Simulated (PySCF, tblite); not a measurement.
# FGeH3Si (triplet): changes of charge

Aim: compute the changes of charge of FGeH3Si (triplet) (`[F][Ge][SiH3]`).

Programs: tblite 0.8.0 and PySCF 2.14.0, with routines of our own; each step states its level. All values are computed. Atoms count from 0.

## 1. The starting structure

6 atoms, charge 0, multiplicity 3; geometry from: start built from the parent or by distance geometry.

## 2. Optimising the geometry with GFN2-xTB

The job: settings as JSON, then the geometry in Å.

```
{"job": {"kind": "relax", "xc": "GFN2-xTB", "basis": "xTB"}, "charge": 0, "multiplicity": 3}
F      2.703500     0.409100    -0.110400
Ge     1.453400    -0.768500     0.160100
Si    -0.677600    -0.012800    -0.005400
H     -0.799000     1.422100    -0.369300
H     -1.318500    -0.202700     1.330900
H     -1.355600    -0.843400    -1.049000
```

The run is started by

```
$ OMP_NUM_THREADS=1 python redox_run.py task.json out
```

This one command runs all jobs of the session in turn.

Output:

```text
step      E/eV     max force
  0    -269.17326    1.970
  1    -269.28048    1.407
  2    -269.38019    0.568
  3    -269.39610    0.376
  4    -269.40767    0.316
  5    -269.41622    0.295
  6    -269.42448    0.243
  7    -269.42955    0.271
  8    -269.43333    0.221
  9    -269.43697    0.182
 10    -269.44063    0.193
 11    -269.44359    0.183
 12    -269.44617    0.180
 13    -269.44938    0.208
 14    -269.45368    0.219
 15    -269.45917    0.335
 16    -269.46675    0.399
 17    -269.47562    0.345
 18    -269.48199    0.210
 19    -269.48458    0.104
 20    -269.48509    0.041
 21    -269.48520    0.039
 22    -269.48536    0.042
 23    -269.48565    0.078
 24    -269.48627    0.133
 25    -269.48726    0.165
 26    -269.48824    0.134
 27    -269.48889    0.068
 28    -269.48942    0.086
 29    -269.49011    0.123
 30    -269.49184    0.219
 31    -269.49523    0.357
 32    -269.49983    0.409
 33    -269.50619    0.262
 34    -269.51088    0.203
 35    -269.51036    0.251
 36    -269.51468    0.163
 37    -269.51659    0.148
 38    -269.52397    0.189
 39    -269.53118    0.260
 40    -269.54073    0.334
 41    -269.54502    0.414
 42    -269.55232    0.139
 43    -269.55385    0.098
 44    -269.55503    0.078
 45    -269.55606    0.081
 46    -269.55735    0.079
 47    -269.55821    0.067
 48    -269.55881    0.069
 49    -269.55939    0.070
 50    -269.56027    0.084
 51    -269.56200    0.133
 52    -269.56467    0.148
 53    -269.56700    0.101
 54    -269.56798    0.042
 55    -269.56814    0.018
 56    -269.56816    0.011
 57    -269.56817    0.010
 58    -269.56818    0.014
 59    -269.56820    0.016
 60    -269.56822    0.011
 61    -269.56823    0.004
```

The steps of the relaxation: (not every step is listed)

```csv
step,energy from step 0 (eV),largest force (eV/Å)
0,0.0000,1.9702
1,-0.1072,1.4072
2,-0.2069,0.5678
3,-0.2228,0.3765
4,-0.2344,0.3157
5,-0.2430,0.2952
6,-0.2512,0.2435
7,-0.2563,0.2715
8,-0.2601,0.2210
12,-0.2729,0.1798
16,-0.2935,0.3992
20,-0.3118,0.0412
24,-0.3130,0.1325
28,-0.3162,0.0863
32,-0.3266,0.4087
36,-0.3414,0.1631
40,-0.3675,0.3345
44,-0.3818,0.0781
48,-0.3855,0.0695
52,-0.3914,0.1476
56,-0.3949,0.0106
57,-0.3949,0.0103
58,-0.3949,0.0137
59,-0.3949,0.0156
60,-0.3950,0.0112
61,-0.3950,0.0037
```

Close pairs (by a distance rule), those that changed most:

```csv
bond,before (Å),after (Å),change (Å)
Ge1–Si2,2.267,2.417,+0.150
F0–Ge1,1.739,1.855,+0.117
Si2–H5,1.496,1.465,-0.032
Si2–H4,1.494,1.474,-0.020
Si2–H3,1.485,1.474,-0.011
```

The next job starts from the end point, and lists it.

## 3. Infrared spectrum with GFN2-xTB

The job: settings as JSON, then the geometry in Å.

```
{"job": {"kind": "ir", "xc": "GFN2-xTB", "basis": "xTB"}, "charge": 0, "multiplicity": 3}
F      2.422132     0.418168     0.520727
Ge     1.549566    -0.893501    -0.459194
Si    -0.648836     0.027083    -0.054700
H     -0.875128     1.384015    -0.584107
H     -1.073488     0.060026     1.356736
H     -1.368002    -0.991811    -0.822610
```

Output:

```text
mode    cm-1     km/mol
  1     108.4      5.98
  2     133.9      2.31
  3     273.1      1.14
  4     318.0      1.39
  5     394.9      5.95
  6     412.6    146.19
  7     639.7    168.43
  8     737.1    372.56
  9     822.4    281.31
 10    2097.6    302.23
 11    2140.7    187.15
 12    2217.1    312.10
ZPE 61.580  H(298)-E 79.809  G(298)-E -19.940 kJ/mol  S 334.56 J/(mol K)
```

Which atoms move in the most intense modes:

```csv
cm⁻¹,km/mol,atoms
108,6.0,"F0 61 %, Si2 18 %, Ge1 15 %"
413,146.2,"F0 80 %, Ge1 20 %"
640,168.4,"H5 65 %, H3 15 %, H4 15 %"
737,372.6,"H5 46 %, H4 24 %, H3 24 %"
822,281.3,"H4 48 %, H3 48 %"
2098,302.2,"H4 50 %, H3 45 %"
2141,187.2,"H3 51 %, H4 46 %"
2217,312.1,H5 95 %
```

## 4. Optimising the geometry at PBE0-D3(BJ)/ma-def2-SVP

Settings changed since step 3:

```diff
@@ -1,2 +1,2 @@
-{"job": {"kind": "ir", "xc": "GFN2-xTB", "basis": "xTB"}, "charge": 0, "multiplicity": 3}
+{"job": {"xc": "PBE0", "basis": "ma-def2-SVP", "d3": "d3bj", "grid": 1, "kind": "geom"}, "charge": 0, "multiplicity": 3}
 F      2.422132     0.418168     0.520727
```

Output:

```text
step   0  E = -2467.18984853  max force = 0.021844
step   1  E = -2467.19653009  max force = 0.003771
step   2  E = -2467.19693824  max force = 0.002485
step   3  E = -2467.19708941  max force = 0.000469
step   4  E = -2467.19710641  max force = 0.000348
step   5  E = -2467.19713557  max force = 0.000253
step   6  E = -2467.19713913  max force = 0.000172
optimisation converged
```

Run time: 72 s. Hardware: 1 thread of AMD EPYC, shared host.

Along the way:

```csv
step,energy from step 0 (eV),largest force component (eV/Å)
0,0.0000,1.1233
1,-0.1818,0.1939
2,-0.1929,0.1278
3,-0.1970,0.0241
4,-0.1975,0.0179
5,-0.1983,0.0130
6,-0.1984,0.0088
```

Distances of close pairs at the start and the end, largest changes first:

```csv
bond,before (Å),after (Å),change (Å)
F0–Ge1,1.855,1.778,-0.077
Si2–H5,1.465,1.490,+0.026
Si2–H3,1.474,1.492,+0.018
Si2–H4,1.474,1.492,+0.018
Ge1–Si2,2.417,2.427,+0.009
```

The next job starts from the end point, and lists it.

```csv
at the end point,value
point group (found at 0.08 Å tolerance),Cs
"rotational constants (GHz, main isotopes)","12.749, 2.837, 2.387"
dipole moment (D),2.88
⟨S²⟩,2.004
```

## 5. Harmonic vibrations (FGeH₃Si (triplet)): PBE0-D3(BJ)/ma-def2-SVP

The job: settings as JSON, then the geometry in Å.

```
{"job": {"xc": "PBE0", "basis": "ma-def2-SVP", "d3": "d3bj", "grid": 2, "kind": "hessian"}, "charge": 0, "multiplicity": 3}
F      2.703881     0.315662     0.483398
Ge     1.549195    -0.751144    -0.347183
Si    -0.733730     0.022955    -0.068552
H     -0.890937     1.389885    -0.646210
H     -1.111501     0.014398     1.375193
H     -1.510936    -0.987763    -0.839806
```

Output:

```text
coarse grid: 26544 points
cycle   1  E = -2467.1228714859  dE = -6.772e-01  |g| = 4.417e-01  |ddm| = 1.698e+00
cycle   2  E = -2466.7848117315  dE =  3.381e-01  |g| = 1.066e+00  |ddm| = 1.007e+00
cycle   3  E = -2467.1942477906  dE = -4.094e-01  |g| = 9.577e-02  |ddm| = 6.982e-01
cycle   4  E = -2467.1967065514  dE = -2.459e-03  |g| = 3.544e-02  |ddm| = 1.009e-01
cycle   5  E = -2467.1971041477  dE = -3.976e-04  |g| = 4.073e-03  |ddm| = 3.689e-02
cycle   6  E = -2467.1971314752  dE = -2.733e-05  |g| = 2.161e-03  |ddm| = 1.373e-02
cycle   7  E = -2467.1971380716  dE = -6.596e-06  |g| = 7.240e-04  |ddm| = 7.490e-03
final grid: 52688 points
cycle   8  E = -2467.1970934837  dE = -4.801e-07  |g| = 9.985e-04  |ddm| = 2.672e-03
cycle   9  E = -2467.1970928930  dE =  5.907e-07  |g| = 1.726e-03  |ddm| = 2.527e-03
cycle  10  E = -2467.1970940484  dE = -1.155e-06  |g| = 1.475e-04  |ddm| = 1.212e-03
cycle  11  E = -2467.1970940713  dE = -2.291e-08  |g| = 7.118e-05  |ddm| = 3.415e-04
cycle  12  E = -2467.1970940803  dE = -9.013e-09  |g| = 2.887e-05  |ddm| = 3.076e-04
cycle  13  E = -2467.1970940809  dE = -5.830e-10  |g| = 3.023e-06  |ddm| = 7.940e-05
cycle  14  E = -2467.1970940809  dE = -1.364e-11  |g| = 6.912e-07  |ddm| = 5.500e-06
converged SCF energy = -2467.1970940809

mode    cm-1
  1      86.8
  2     107.1
  3     293.5
  4     482.1
  5     486.5
  6     641.0
  7     839.3
  8     902.4
  9     930.1
 10    2223.6
 11    2241.3
 12    2262.4
ZPE 68.761  H(298)-E 85.741  G(298)-E -11.968 kJ/mol  S 327.72 J/(mol K)
```

It took 3.7 min on 1 thread of AMD EPYC, shared host; peak memory 1.3 GiB.

Zero-point energy 68.76 kJ/mol (xTB gave 61.58).

## 6. Single point (FGeH₃Si (triplet)): B3LYP-D3(BJ)/ma-def2-TZVP

Geometry: PBE0-D3(BJ)/ma-def2-SVP.

The job: settings as JSON, then the geometry in Å.

```
{"job": {"kind": "sp", "xc": "B3LYP", "basis": "ma-def2-TZVP", "d3": "d3bj", "grid": 2}, "charge": 0, "multiplicity": 3}
F      2.703881     0.315662     0.483398
Ge     1.549195    -0.751144    -0.347183
Si    -0.733730     0.022955    -0.068552
H     -0.890937     1.389885    -0.646210
H     -1.111501     0.014398     1.375193
H     -1.510936    -0.987763    -0.839806
```

Output:

```text
coarse grid: 26544 points
cycle   1  E = -2468.1240918541  dE = -6.085e-01  |g| = 6.652e-01  |ddm| = 1.393e+00
cycle   2  E = -2467.2319169435  dE =  8.922e-01  |g| = 1.725e+00  |ddm| = 1.107e+00
cycle   3  E = -2468.2161972282  dE = -9.843e-01  |g| = 2.811e-01  |ddm| = 8.769e-01
cycle   4  E = -2468.2367452349  dE = -2.055e-02  |g| = 6.058e-02  |ddm| = 1.624e-01
cycle   5  E = -2468.2375001281  dE = -7.549e-04  |g| = 1.540e-02  |ddm| = 5.019e-02
cycle   6  E = -2468.2376118212  dE = -1.117e-04  |g| = 4.623e-03  |ddm| = 1.604e-02
cycle   7  E = -2468.2376259778  dE = -1.416e-05  |g| = 1.326e-03  |ddm| = 8.002e-03
cycle   8  E = -2468.2376278727  dE = -1.895e-06  |g| = 5.140e-04  |ddm| = 2.664e-03
final grid: 52688 points
cycle   9  E = -2468.2377246886  dE = -2.107e-07  |g| = 6.403e-04  |ddm| = 1.464e-03
cycle  10  E = -2468.2377244587  dE =  2.300e-07  |g| = 1.125e-03  |ddm| = 1.176e-03
cycle  11  E = -2468.2377248701  dE = -4.114e-07  |g| = 1.404e-04  |ddm| = 6.222e-04
cycle  12  E = -2468.2377248814  dE = -1.137e-08  |g| = 2.775e-05  |ddm| = 1.595e-04
cycle  13  E = -2468.2377248826  dE = -1.190e-09  |g| = 2.120e-05  |ddm| = 7.467e-05
converged SCF energy = -2468.2377248826
```

It took 14 s on 1 thread of AMD EPYC, shared host.

## 7. Single point (FGeH₃Si+ (doublet)): B3LYP-D3(BJ)/ma-def2-TZVP

Geometry: PBE0-D3(BJ)/ma-def2-SVP, that of another charge or spin state.

The job: settings as JSON, then the geometry in Å.

```
{"job": {"kind": "sp", "xc": "B3LYP", "basis": "ma-def2-TZVP", "d3": "d3bj", "grid": 2}, "charge": 1, "multiplicity": 2}
F      2.703881     0.315662     0.483398
Ge     1.549195    -0.751144    -0.347183
Si    -0.733730     0.022955    -0.068552
H     -0.890937     1.389885    -0.646210
H     -1.111501     0.014398     1.375193
H     -1.510936    -0.987763    -0.839806
```

Output:

```text
coarse grid: 26544 points
cycle   1  E = -2467.8027568086  dE = -2.872e-01  |g| = 7.228e-01  |ddm| = 1.330e+00
cycle   2  E = -2465.5044216567  dE =  2.298e+00  |g| = 2.525e+00  |ddm| = 1.631e+00
cycle   3  E = -2467.9225886576  dE = -2.418e+00  |g| = 3.987e-01  |ddm| = 1.269e+00
cycle   4  E = -2467.9628380289  dE = -4.025e-02  |g| = 1.112e-01  |ddm| = 2.526e-01
cycle   5  E = -2467.9654685023  dE = -2.630e-03  |g| = 2.902e-02  |ddm| = 4.555e-02
cycle   6  E = -2467.9658282404  dE = -3.597e-04  |g| = 5.951e-03  |ddm| = 1.875e-02
cycle   7  E = -2467.9658451420  dE = -1.690e-05  |g| = 1.240e-03  |ddm| = 6.418e-03
cycle   8  E = -2467.9658462028  dE = -1.061e-06  |g| = 5.206e-04  |ddm| = 1.839e-03
final grid: 52688 points
cycle   9  E = -2467.9659404811  dE = -3.999e-09  |g| = 9.063e-04  |ddm| = 1.241e-03
cycle  10  E = -2467.9659395011  dE =  9.800e-07  |g| = 2.002e-03  |ddm| = 1.459e-03
cycle  11  E = -2467.9659407508  dE = -1.250e-06  |g| = 1.369e-04  |ddm| = 9.407e-04
cycle  12  E = -2467.9659407602  dE = -9.370e-09  |g| = 2.077e-05  |ddm| = 1.414e-04
converged SCF energy = -2467.9659407602
```

Run time: 13 s. Hardware: 1 thread of AMD EPYC, shared host.

## 8. Relaxing the molecule with GFN2-xTB

This step treats FGeH₃Si+ (doublet).

The job: settings as JSON, then the geometry in Å.

```
{"job": {"kind": "relax", "xc": "GFN2-xTB", "basis": "xTB"}, "charge": 1, "multiplicity": 2}
F      2.720100     0.309500     0.478100
Ge     1.538500    -0.742500    -0.370200
Si    -0.716300     0.015300    -0.065400
H     -0.893400     1.404500    -0.666800
H     -1.114700     0.010600     1.386500
H     -1.521900    -0.989500    -0.848600
```

Output:

```text
step      E/eV     max force
  0    -258.91939    2.645
  1    -259.06474    1.838
  2    -259.22721    0.635
  3    -259.25505    0.493
  4    -259.28104    0.283
  5    -259.28915    0.233
  6    -259.29234    0.190
  7    -259.29452    0.191
  8    -259.29636    0.186
  9    -259.29936    0.216
 10    -259.30495    0.270
 11    -259.31326    0.264
 12    -259.32040    0.206
 13    -259.32323    0.153
 14    -259.32483    0.154
 15    -259.32845    0.206
 16    -259.33451    0.263
 17    -259.34179    0.233
 18    -259.34599    0.156
 19    -259.34769    0.112
 20    -259.34830    0.063
 21    -259.34857    0.054
 22    -259.34885    0.051
 23    -259.34911    0.072
 24    -259.34956    0.089
 25    -259.35032    0.096
 26    -259.35141    0.083
 27    -259.35228    0.068
 28    -259.35261    0.045
 29    -259.35269    0.025
 30    -259.35273    0.021
 31    -259.35277    0.022
 32    -259.35288    0.024
 33    -259.35296    0.025
 34    -259.35299    0.012
 35    -259.35300    0.003
```

Relaxation path: (not every step is listed)

```csv
step,energy from step 0 (eV),largest force (eV/Å)
0,0.0000,2.6452
1,-0.1453,1.8380
2,-0.3078,0.6350
3,-0.3357,0.4927
4,-0.3616,0.2830
5,-0.3698,0.2333
6,-0.3730,0.1904
7,-0.3751,0.1908
8,-0.3770,0.1857
10,-0.3856,0.2700
12,-0.4010,0.2061
14,-0.4054,0.1537
16,-0.4151,0.2629
18,-0.4266,0.1556
20,-0.4289,0.0628
22,-0.4295,0.0508
24,-0.4302,0.0894
26,-0.4320,0.0833
28,-0.4332,0.0454
30,-0.4333,0.0207
31,-0.4334,0.0217
32,-0.4335,0.0235
33,-0.4336,0.0251
34,-0.4336,0.0122
35,-0.4336,0.0033
```

Close pairs (by a distance rule), those that changed most:

```csv
bond,before (Å),after (Å),change (Å)
Ge1–Si2,2.398,2.734,+0.336
Si2–H3,1.524,1.473,-0.051
F0–Ge1,1.795,1.755,-0.040
Si2–H5,1.507,1.474,-0.033
Si2–H4,1.506,1.473,-0.033
```

The end geometry stands in the next job.

## 9. Harmonic vibrations with GFN2-xTB

The job: settings as JSON, then the geometry in Å.

```
{"job": {"kind": "ir", "xc": "GFN2-xTB", "basis": "xTB"}, "charge": 1, "multiplicity": 2}
F      2.256460     0.456163     0.532736
Ge     1.721292    -0.894396    -0.451318
Si    -0.817141     0.046775    -0.068259
H     -0.671009     1.381105    -0.674352
H     -0.881264    -0.032098     1.400938
H     -1.596122    -0.949575    -0.826054
```

Output:

```text
mode    cm-1     km/mol
  1      48.8      0.78
  2     106.0     11.49
  3     186.4      1.35
  4     298.2      2.65
  5     311.5      1.46
  6     494.5    114.67
  7     643.5    205.02
  8     654.5    149.80
  9     669.8    157.04
 10    2181.7      7.34
 11    2211.3    139.08
 12    2219.8    121.76
ZPE 59.969  H(298)-E 79.324  G(298)-E -22.220 kJ/mol  S 340.58 J/(mol K)
```

Which atoms move in the most intense modes:

```csv
cm⁻¹,km/mol,atoms
106,11.5,"F0 67 %, Si2 17 %, Ge1 11 %"
494,114.7,"F0 80 %, Ge1 20 %"
644,205.0,"H4 33 %, H3 33 %, H5 27 %"
654,149.8,"H5 62 %, H4 17 %, H3 16 %"
670,157.0,"H3 44 %, H4 44 %"
2182,7.3,"H5 58 %, H3 21 %, H4 20 %"
2211,139.1,"H5 38 %, H3 32 %, H4 26 %"
2220,121.8,"H4 51 %, H3 44 %"
```

## 10. Relaxing the molecule at PBE0-D3(BJ)/ma-def2-SVP

This step treats FGeH3Si+ (doublet).

The job: settings as JSON, then the geometry in Å.

```
{"job": {"xc": "PBE0", "basis": "ma-def2-SVP", "d3": "d3bj", "grid": 1, "kind": "geom"}, "charge": 1, "multiplicity": 2}
F      2.703881     0.315662     0.483398
Ge     1.549195    -0.751144    -0.347183
Si    -0.733730     0.022955    -0.068552
H     -0.890937     1.389885    -0.646210
H     -1.111501     0.014398     1.375193
H     -1.510936    -0.987763    -0.839806
```

Output:

```text
step   0  E = -2466.92004264  max force = 0.040578
step   1  E = -2466.92656078  max force = 0.025260
step   2  E = -2466.93038747  max force = 0.011457
step   3  E = -2466.93117249  max force = 0.006232
step   4  E = -2466.93144064  max force = 0.001485
step   5  E = -2466.93150783  max force = 0.001485
step   6  E = -2466.93153617  max force = 0.000610
step   7  E = -2466.93154852  max force = 0.000503
step   8  E = -2466.93156229  max force = 0.000564
step   9  E = -2466.93157320  max force = 0.000687
step  10  E = -2466.93158169  max force = 0.000539
step  11  E = -2466.93159158  max force = 0.000527
step  12  E = -2466.93160562  max force = 0.000402
optimisation converged
```

Wall time 99 s (1 thread of AMD EPYC, shared host).

Along the way:

```csv
step,energy from step 0 (eV),largest force component (eV/Å)
0,0.0000,2.0866
1,-0.1774,1.2989
2,-0.2815,0.5891
3,-0.3029,0.3205
4,-0.3102,0.0764
5,-0.3120,0.0764
6,-0.3128,0.0314
7,-0.3131,0.0259
8,-0.3135,0.0290
9,-0.3138,0.0353
10,-0.3140,0.0277
11,-0.3143,0.0271
12,-0.3146,0.0207
```

Close pairs (by a distance rule), those that changed most:

```csv
bond,before (Å),after (Å),change (Å)
Ge1–Si2,2.427,2.637,+0.211
F0–Ge1,1.778,1.721,-0.057
Si2–H5,1.490,1.481,-0.009
Si2–H3,1.492,1.485,-0.007
Si2–H4,1.492,1.485,-0.007
```

The final coordinates are the input of the step that follows.

```csv
at the end point,value
point group (found at 0.08 Å tolerance),Cs
"rotational constants (GHz, main isotopes)","10.927, 2.766, 2.271"
⟨S²⟩,0.757
```

## 11. Harmonic vibrations (FGeH3Si+ (doublet)): PBE0-D3(BJ)/ma-def2-SVP

The job: settings as JSON, then the geometry in Å.

```
{"job": {"xc": "PBE0", "basis": "ma-def2-SVP", "d3": "d3bj", "grid": 2, "kind": "hessian"}, "charge": 1, "multiplicity": 2}
F      2.384195     0.388467     0.750969
Ge     1.642935    -0.819261    -0.225761
Si    -0.848700     0.042235    -0.157245
H     -0.597060     1.375798    -0.759828
H     -0.997565    -0.024685     1.318974
H     -1.577808    -0.958565    -0.970271
```

Output:

```text
coarse grid: 26544 points
cycle   1  E = -2466.8299383099  dE = -4.073e-01  |g| = 4.769e-01  |ddm| = 1.582e+00
cycle   2  E = -2466.3022751780  dE =  5.277e-01  |g| = 1.313e+00  |ddm| = 1.356e+00
cycle   3  E = -2466.9253031154  dE = -6.230e-01  |g| = 1.435e-01  |ddm| = 8.156e-01
cycle   4  E = -2466.9310492000  dE = -5.746e-03  |g| = 4.335e-02  |ddm| = 1.493e-01
cycle   5  E = -2466.9315782464  dE = -5.290e-04  |g| = 5.691e-03  |ddm| = 2.805e-02
cycle   6  E = -2466.9316021783  dE = -2.393e-05  |g| = 1.568e-03  |ddm| = 9.991e-03
cycle   7  E = -2466.9316051681  dE = -2.990e-06  |g| = 6.746e-04  |ddm| = 4.668e-03
final grid: 52688 points
cycle   8  E = -2466.9315252801  dE =  1.530e-08  |g| = 1.082e-03  |ddm| = 1.865e-03
cycle   9  E = -2466.9315241999  dE =  1.080e-06  |g| = 2.089e-03  |ddm| = 2.101e-03
cycle  10  E = -2466.9315257692  dE = -1.569e-06  |g| = 1.157e-04  |ddm| = 1.237e-03
cycle  11  E = -2466.9315257788  dE = -9.579e-09  |g| = 3.213e-05  |ddm| = 2.032e-04
cycle  12  E = -2466.9315257804  dE = -1.589e-09  |g| = 1.571e-05  |ddm| = 1.027e-04
cycle  13  E = -2466.9315257806  dE = -2.324e-10  |g| = 1.926e-06  |ddm| = 4.446e-05
cycle  14  E = -2466.9315257807  dE = -3.183e-11  |g| = 4.443e-07  |ddm| = 4.526e-06
converged SCF energy = -2466.9315257807

mode    cm-1
  1      48.2
  2      99.5
  3     192.5
  4     312.8
  5     397.5
  6     722.6
  7     751.0
  8     888.7
  9     897.9
 10    2252.0
 11    2302.0
 12    2320.7
ZPE 66.903  H(298)-E 85.147  G(298)-E -14.484 kJ/mol  S 334.16 J/(mol K)
```

It took 3.4 min on 1 thread of AMD EPYC, shared host; peak memory 1.3 GiB.

Zero-point energy 66.90 kJ/mol (xTB gave 59.97).

## 12. Single point (FGeH3Si (triplet)): B3LYP-D3(BJ)/ma-def2-TZVP

Geometry: PBE0-D3(BJ)/ma-def2-SVP, that of another charge or spin state.

The job: settings as JSON, then the geometry in Å.

```
{"job": {"kind": "sp", "xc": "B3LYP", "basis": "ma-def2-TZVP", "d3": "d3bj", "grid": 2}, "charge": 0, "multiplicity": 3}
F      2.384195     0.388467     0.750969
Ge     1.642935    -0.819261    -0.225761
Si    -0.848700     0.042235    -0.157245
H     -0.597060     1.375798    -0.759828
H     -0.997565    -0.024685     1.318974
H     -1.577808    -0.958565    -0.970271
```

Output:

```text
coarse grid: 26544 points
cycle   1  E = -2468.1226341917  dE = -6.278e-01  |g| = 6.499e-01  |ddm| = 1.380e+00
cycle   2  E = -2467.4743697442  dE =  6.483e-01  |g| = 1.529e+00  |ddm| = 9.954e-01
cycle   3  E = -2468.2123949092  dE = -7.380e-01  |g| = 2.460e-01  |ddm| = 7.684e-01
cycle   4  E = -2468.2277182968  dE = -1.532e-02  |g| = 4.744e-02  |ddm| = 1.306e-01
cycle   5  E = -2468.2281468187  dE = -4.285e-04  |g| = 1.203e-02  |ddm| = 3.960e-02
cycle   6  E = -2468.2282154623  dE = -6.864e-05  |g| = 4.040e-03  |ddm| = 1.479e-02
cycle   7  E = -2468.2282265981  dE = -1.114e-05  |g| = 1.159e-03  |ddm| = 7.068e-03
cycle   8  E = -2468.2282278875  dE = -1.289e-06  |g| = 4.476e-04  |ddm| = 2.092e-03
final grid: 52688 points
cycle   9  E = -2468.2282602790  dE = -1.881e-07  |g| = 5.278e-04  |ddm| = 1.216e-03
cycle  10  E = -2468.2282601356  dE =  1.434e-07  |g| = 8.999e-04  |ddm| = 8.970e-04
cycle  11  E = -2468.2282604047  dE = -2.691e-07  |g| = 1.101e-04  |ddm| = 4.803e-04
cycle  12  E = -2468.2282604115  dE = -6.844e-09  |g| = 1.965e-05  |ddm| = 1.194e-04
converged SCF energy = -2468.2282604115
```

Run time: 14 s. Hardware: 1 thread of AMD EPYC, shared host.

[end of part 1 of 3]
